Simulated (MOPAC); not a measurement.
# PM6 run of CH2F3Si (SMILES [CH2][Si](F)(F)F)

Aim: the electrostatic solvation energy at fixed shape (COSMO, toluene) of CH2F3Si at PM6, from 2 runs. 

The results are computed with MOPAC 23.2.5.

5 further runs of the same task are left out: 1 that didn't finish, 4 set aside as unsound or not needed.

## (1) The molecule

CH2F3Si has 7 atoms, charge 0, and is taken as a doublet. SMILES: `[CH2][Si](F)(F)F`. The coordinates come from a PBE0-D4/def2-TZVP relaxation.

Bond lengths: C1–Si2 1.812 Å, Si2–F3 1.577 Å, Si2–F4 1.578 Å, Si2–F5 1.577 Å, C1–H6 1.084 Å, C1–H7 1.084 Å. Angles: C1–Si2–F3 111.1°, C1–Si2–F4 112.7°, C1–Si2–F5 111.2°, F3–Si2–F4 106.8°, F3–Si2–F5 108.2°, F4–Si2–F5 106.7°, Si2–C1–H6 122.2°, Si2–C1–H7 122.2°, H6–C1–H7 115.6°.

## (2) Energy and forces at PM6

mol.xyz reads:

```xyz
7

C     -0.691800     0.401700     0.763500
Si     0.442900    -0.260900    -0.483500
F      0.009400     0.178500    -1.934200
F      0.495400    -1.838000    -0.481100
F      1.916900     0.241300    -0.236600
H     -1.731100     0.616200     0.542200
H     -0.380400     0.593100     1.784100
```

job.py reads:

```python
from ase.calculators.mopac import MOPAC
from ase.io import read

mol = read("mol.xyz")
calc = MOPAC(label="job", method="PM6", task="1SCF GRADIENTS RHF AUX(PRECISION=6) THREADS=1 DOUBLET", charge=0)
mol.calc = calc
energy = mol.get_potential_energy()
print("energy / eV: %.6f" % energy)
print("forces (eV/A):")
for sym, f in zip(mol.get_chemical_symbols(), mol.get_forces()):
    print(f"{sym:2s} {f[0]:10.5f} {f[1]:10.5f} {f[2]:10.5f}")
print("heat of formation (kcal/mol): %.4f" % (calc.get_final_heat_of_formation() / 0.0433641153))
```

The run is started by

```bash
$ export ASE_MOPAC_COMMAND="mopac PREFIX.mop > /dev/null 2>&1"
$ python job.py
```

The program printed:

```text
energy / eV: -11.140417
forces (eV/A):
C     0.24480   -0.25264   -0.25979
Si    0.05019   -0.02167   -0.05255
F     0.09561   -0.06040    0.35315
F    -0.10354    0.41969    0.09546
F    -0.36771   -0.07038   -0.04742
H     0.13700   -0.00868    0.04565
H    -0.05634   -0.00593   -0.13449
heat of formation (kcal/mol): -256.9040
```

The calculator wrote job.mop:

```
PM6 1SCF GRADIENTS RHF AUX(PRECISION=6) THREADS=1 DOUBLET DISP RELSCF=0.0001 
Title: ASE calculation

 C  -0.6918 1 0.4017 1 0.7635 1
 Si 0.4429 1 -0.2609 1 -0.4835 1
 F  0.0094 1 0.1785 1 -1.9342 1
 F  0.4954 1 -1.838 1 -0.4811 1
 F  1.9169 1 0.2413 1 -0.2366 1
 H  -1.7311 1 0.6162 1 0.5422 1
 H  -0.3804 1 0.5931 1 1.7841 1
```

Run time: 0.71 s. Hardware: 1 thread of Arm Neoverse V1, shared host.

## (3) Energy and forces at PM6 (COSMO toluene)

job.py reads:

```python
from ase.calculators.mopac import MOPAC
from ase import Atoms

molecule = Atoms(
    ['C', 'Si', 'F', 'F', 'F', 'H', 'H'],
    positions=[
        [-0.691800, 0.401700, 0.763500],
        [0.442900, -0.260900, -0.483500],
        [0.009400, 0.178500, -1.934200],
        [0.495400, -1.838000, -0.481100],
        [1.916900, 0.241300, -0.236600],
        [-1.731100, 0.616200, 0.542200],
        [-0.380400, 0.593100, 1.784100],
    ],
)
pm = MOPAC(label="job", method="PM6", task="1SCF GRADIENTS RHF OPEN(1,1) EPS=2.37 AUX(PRECISION=9) THREADS=1 DOUBLET")
molecule.calc = pm
e = molecule.get_potential_energy()
print("energy / eV: %.6f" % e)
print("dipole (e A):", molecule.get_dipole_moment().round(4))
print("heat of formation (kcal/mol): %.4f" % (pm.get_final_heat_of_formation() / 0.0433641153))
```

The run is started by

```bash
$ export ASE_MOPAC_COMMAND="mopac PREFIX.mop > /dev/null 2>&1"
$ python job.py
```

The program printed:

```text
energy / eV: -11.178673
dipole (e A): [-0.3877  0.2226  0.426 ]
heat of formation (kcal/mol): -257.7863
```

The calculator wrote job.mop:

```
PM6 1SCF GRADIENTS RHF OPEN(1,1) EPS=2.37 AUX(PRECISION=9) THREADS=1 DOUBLET DISP RELSCF=0.0001 
Title: ASE calculation

 C  -0.6918 1 0.4017 1 0.7635 1
 Si 0.4429 1 -0.2609 1 -0.4835 1
 F  0.0094 1 0.1785 1 -1.9342 1
 F  0.4954 1 -1.838 1 -0.4811 1
 F  1.9169 1 0.2413 1 -0.2366 1
 H  -1.7311 1 0.6162 1 0.5422 1
 H  -0.3804 1 0.5931 1 1.7841 1
```

Run time: 0.2 s. Hardware: 1 thread of Arm Neoverse V1, shared host.

## (4) Outcome

At PM6:

| quantity | value |
| --- | --- |
| gas phase: total energy | -60.29916 Eh |
| gas phase: dipole moment | 2.66 D |
| gas phase: heat of formation | -256.9 kcal/mol |
| gas phase: largest force on an atom | 0.443 eV/Å |
| COSMO, toluene: total energy | -60.30057 Eh |
| COSMO, toluene: dipole moment | 2.97 D |
| COSMO, toluene: heat of formation at this unrelaxed shape | -257.8 kcal/mol |
| COSMO, toluene: largest force on an atom | 0.524 eV/Å |
| energy change from gas to solvent at fixed shape | -0.038 eV |

What this shows: The solvent model (COSMO, toluene) lowers the energy by 0.04 eV (−0.9 kcal/mol) at the same shape. It holds the electrostatic part alone, without cavity or dispersion terms. The largest force (COSMO, toluene) is 0.52 eV/Å: the shape isn't a stationary point for this species at this level. The largest force (gas phase) is 0.44 eV/Å: the shape isn't a stationary point for this species at this level.
